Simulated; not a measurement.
# ThAs (WC type): the equilibrium volume, part 2 of 2

At what volume is ThAs (WC type) free of pressure? The cell was built by placing the elements on the sites of a structure type; the runs don't test whether it is the stable form.

DFT PBE, scalar-relativistic, plane waves, PAW. The steps go on from the part before.

### Step 6. The same volume on a finer mesh, shape and atoms relaxed

input.yaml

```yaml
crystal:
  lattice:
    - [4.036815046, 0.0, 0.0]
    - [-2.018407523, 3.4959843802, 0.0]
    - [0.0, 0.0, 3.8899598656]
  atoms:
    - { symbol: Th, position: [0.0, 0.0, 0.0] }
    - { symbol: As, position: [0.6666666667, 0.3333333333, 0.5] }
basis:
  ecutwfc: 420
  ecutrho_ratio: 4
kpoints:
  mp_grid: { grid: [10, 10, 10] }
hamiltonian:
  xc: pbe
scf:
  occupations: { method: gaussian, width: 0.05 }
output:
  forces: true
  stress: true
  eigenvalues: true
relax:
  f_tol: 0.01
  max_steps: 40
  cell: { stress_tol: 0.1, fix: [volume] }
```

What it wrote, shortened:

```text
Warning: RAYON_NUM_THREADS=2 ignored (pool sized by the plan → 2); use --threads N
[...]
Pseudopotentials: kind: paw
Pseudopotential: Th, paw, valence charge 12, recommended cutoff 420 eV (normal), Th.paw
Pseudopotential: As, paw, valence charge 15, recommended cutoff 420 eV (normal), As.paw
Functional definition: PBE
[...]
Crystal: 2 atoms, lattice volume = 54.898 Å³
Basis set: ecut = 420 eV, 1081 PW (Γ), exchange–correlation on 54×54×54 points (8 copies of the dense FFT grid, shifted against one another)
Bands: 18, of which v1, the nominal top of the filled ones, is band 14 counted from 1 (13 counted from 0)
Symmetry: 12 space group operations
Space group: P-6m2 (ITA 187), of the structure as read, at distance tolerance 3.8e-5 Å
k-points: 84 of 1000 (time reversal used)
[...]
--- Stress (GPa, compression-positive) ---
        0.146436       0.000000       0.000000
       -0.000000       0.146436       0.000000
        0.000000       0.000000       0.145514
  P = ⅓ Tr σ = 0.1461 GPa (1.461 kbar)
--- Band table (eV; the first three rows and the last of 84) ---
  k-point 0: bands = ["-26.5465", "-21.6576", "-21.6576", "-21.6512", "-21.6393", "-21.6393", "-4.2286", "-4.2286", "-4.1807", "1.9059", "11.3573", "11.3573", "11.7059", "12.5179", "13.5821", "14.8425", "14.8425", "15.0664"]
[...]
--- Relaxed structure (3 steps of the walk, 3 accepted, 1 SCFs on fresh bases) ---
  F+E_penalty+E_count = -18092.07202922 eV   max|allowed force component| = 5.089e-17 eV/Å   (the final SCF, on the basis selected at the relaxed cell)
  cell:  # Å, volume = 54.8976 Å³
    - [4.041079613278818, 0.0, 0.0]
    - [-2.020539806639409, 3.499677603814851, 0.0]
    - [0.0, 0.0, 3.881754017676487]
  atoms:
    - { symbol: Th, position: [-3.700743415524895e-17, -1.469060678333928e-33, 0.0] }
    - { symbol: As, position: [0.6666666666666666, 0.3333333333333333, 0.5] }
```

Run time: 25 s. Hardware: 2 threads of an x86-64 CPU, shared host; peak memory 0.47 GiB.

The steps of the relaxation:

```csv
step,energy from step 1 (meV/atom),largest force component (eV/Å),pressure (GPa),volume (Å³/atom)
1,0.0,0.000,0.10,27.449
2,0.0,0.000,0.18,27.449
3,-0.1,0.000,0.15,27.449
4,-0.1,0.000,0.15,27.449
```

Step 1 is the start. Step 4 repeats the geometry before it on a plane-wave basis chosen anew for the final cell, which leaves the energy as it was. The run keeps the 12 symmetry operations that it found, so it can't reach a distortion that breaks them.

This gives: volume 27.449 Å³/atom, pressure 0.15 GPa, metallic.

### Step 7. Volume 27.559 Å³/atom, shape and atoms relaxed

Changes to input.yaml since step 6:

```diff
@@ -2,5 +2,5 @@
   lattice:
-    - [4.036815046, 0.0, 0.0]
-    - [-2.018407523, 3.4959843802, 0.0]
-    - [0.0, 0.0, 3.8899598656]
+    - [4.0464605512, 0.0, 0.0]
+    - [-2.0232302756, 3.5043376328, 0.0]
+    - [0.0, 0.0, 3.8869228041]
   atoms:
```

What it wrote, shortened:

```text
Warning: RAYON_NUM_THREADS=2 ignored (pool sized by the plan → 2); use --threads N
[...]
[... 4 set-up lines as earlier in the session ...]
[...]
Crystal: 2 atoms, lattice volume = 55.117 Å³
Basis set: ecut = 420 eV, 1105 PW (Γ), exchange–correlation on 60×60×54 points (8 copies of the dense FFT grid, shifted against one another)
Bands: 18, of which v1, the nominal top of the filled ones, is band 14 counted from 1 (13 counted from 0)
[... 2 set-up lines as earlier in the session ...]
k-points: 84 of 1000 (time reversal used)
[...]
  atom   2  As     0.00000000     0.00000000     0.00000000
[...]
--- Stress (GPa, compression-positive) ---
       -0.180559       0.000000       0.000000
        0.000000      -0.180559       0.000000
        0.000000       0.000000      -0.269753
  P = ⅓ Tr σ = -0.2103 GPa (-2.103 kbar)
--- Band table (eV; the first three rows and the last of 84) ---
  k-point 0: bands = ["-26.6214", "-21.7195", "-21.7195", "-21.7132", "-21.7014", "-21.7014", "-4.3031", "-4.3031", "-4.2539", "1.8581", "11.3017", "11.3017", "11.6532", "12.4528", "13.5182", "14.7730", "14.7730", "14.9943"]
[...]
--- Relaxed structure (1 steps of the walk, 1 accepted, 1 SCFs on fresh bases) ---
  F+E_penalty+E_count = -18092.07198241 eV   max|allowed force component| = 6.939e-18 eV/Å   (the final SCF, on the basis selected at the relaxed cell)
  cell:  # Å, volume = 55.1172 Å³
    - [4.046460551228416, 0.0, 0.0]
    - [-2.023230275614208, 3.504337632775391, 0.0]
    - [0.0, 0.0, 3.8869228041]
  atoms:
    - { symbol: Th, position: [-3.700743415524894e-17, 0.0, 0.0] }
    - { symbol: As, position: [0.6666666666666665, 0.33333333333333326, 0.49999999999999994] }
```

Run time: 11 s. Hardware: 2 threads of an x86-64 CPU, shared host; peak memory 0.46 GiB.

How the relaxation went:

```csv
step,energy from step 1 (meV/atom),largest force component (eV/Å),pressure (GPa),volume (Å³/atom)
1,0.0,0.000,-0.21,27.559
2,0.0,0.000,-0.21,27.559
```

Step 1 is the start. Step 2 repeats the geometry before it on a plane-wave basis chosen anew for the final cell, which leaves the energy as it was. The run keeps the 12 symmetry operations that it found, so it can't reach a distortion that breaks them.

Read off: volume 27.559 Å³/atom, pressure -0.21 GPa, a metal on this mesh.

### Step 8. Next volume: 27.494 Å³/atom, shape and atoms relaxed

Changes to input.yaml since step 7:

```diff
@@ -2,5 +2,5 @@
   lattice:
-    - [4.0464605512, 0.0, 0.0]
-    - [-2.0232302756, 3.5043376328, 0.0]
-    - [0.0, 0.0, 3.8869228041]
+    - [4.0432732088, 0.0, 0.0]
+    - [-2.0216366044, 3.5015773133, 0.0]
+    - [0.0, 0.0, 3.8838611274]
   atoms:
```

What it wrote, shortened:

```text
Warning: RAYON_NUM_THREADS=2 ignored (pool sized by the plan → 2); use --threads N
[...]
[... 4 set-up lines as earlier in the session ...]
[...]
Crystal: 2 atoms, lattice volume = 54.987 Å³
Basis set: ecut = 420 eV, 1081 PW (Γ), exchange–correlation on 60×60×54 points (8 copies of the dense FFT grid, shifted against one another)
Bands: 18, of which v1, the nominal top of the filled ones, is band 14 counted from 1 (13 counted from 0)
[... 2 set-up lines as earlier in the session ...]
k-points: 84 of 1000 (time reversal used)
[...]
  atom   2  As    -0.00000000     0.00000000     0.00000000
[...]
--- Stress (GPa, compression-positive) ---
        0.012503       0.000000      -0.000000
        0.000000       0.012503       0.000000
       -0.000000       0.000000      -0.024660
  P = ⅓ Tr σ = 0.0001 GPa (0.001 kbar)
--- Band table (eV; the first three rows and the last of 84) ---
  k-point 0: bands = ["-26.5770", "-21.6828", "-21.6828", "-21.6765", "-21.6647", "-21.6647", "-4.2590", "-4.2590", "-4.2105", "1.8864", "11.3346", "11.3346", "11.6844", "12.4913", "13.5560", "14.8141", "14.8141", "15.0370"]
[...]
--- Relaxed structure (1 steps of the walk, 1 accepted, 1 SCFs on fresh bases) ---
  F+E_penalty+E_count = -18092.07206841 eV   max|allowed force component| = 4.163e-17 eV/Å   (the final SCF, on the basis selected at the relaxed cell)
  cell:  # Å, volume = 54.9871 Å³
    - [4.0432732088220416, 0.0, 0.0]
    - [-2.0216366044110208, 3.501577313280911, 0.0]
    - [0.0, 0.0, 3.8838611274]
  atoms:
    - { symbol: Th, position: [-3.700743415524894e-17, 0.0, 0.0] }
    - { symbol: As, position: [0.6666666666666666, 0.3333333333333333, 0.5000000000000001] }
```

Wall time 12 s (2 threads of an x86-64 CPU, shared host); peak memory 0.46 GiB.

The steps of the relaxation:

```csv
step,energy from step 1 (meV/atom),largest force component (eV/Å),pressure (GPa),volume (Å³/atom)
1,0.0,0.000,0.00,27.494
2,0.0,0.000,0.00,27.494
```

Step 1 is the start. Step 2 repeats the geometry before it on a plane-wave basis chosen anew for the final cell, which leaves the energy as it was. The run keeps the 12 symmetry operations that it found, so it can't reach a distortion that breaks them.

In short: volume 27.494 Å³/atom, pressure 0.00 GPa, no gap.

### Step 9. Pressure against volume so far

```csv
step,level,mesh,relaxed,volume (Å³/atom),pressure (GPa)
2,PBE,6×6×6,nothing,30.072,-6.85
3,PBE,6×6×6,"shape, atoms",30.072,-6.42
4,PBE,6×6×6,"shape, atoms",28.785,-3.67
5,PBE,6×6×6,"shape, atoms",27.449,0.04
6,PBE,10×10×10,"shape, atoms",27.449,0.15
7,PBE,10×10×10,"shape, atoms",27.559,-0.21
8,PBE,10×10×10,"shape, atoms",27.494,0.00
```

How the cell compares, before and after:

| cell as typed | before | after | change |
| --- | --- | --- | --- |
| a (Å) | 4.144 | 4.043 | -2.4 % |
| b (Å) | 4.144 | 4.043 | -2.4 % |
| c (Å) | 4.044 | 3.884 | -4.0 % |
| volume (Å³/atom) | 30.072 | 27.494 | -8.6 % |
| shortest distance (Å) | 3.133 | 3.037 | -3.1 % |
| space group | P-6m2 | P-6m2 | same |

### Step 10. What came out

What follows sums up all 2 parts. Changes of volume or cell count from the first structure of part 1.

| quantity | value |
| --- | --- |
| volume | 27.494 Å³/atom |
| pressure | 0.00 GPa |
| conventional cell | a = 4.043 Å, b = 4.043 Å, c = 3.884 Å, α = 90.00°, β = 90.00°, γ = 120.00° |
| gap on the mesh | none (metal) |

**Reading.** From the first run shown, the volume went from 30.07 to 27.49 Å³/atom (-8.6 %) in 7 runs, where the pressure is zero within 0.01 GPa. Spin–orbit coupling is left out, though the cell holds Th; in elements this heavy it can shift levels and gaps by tenths of an eV.
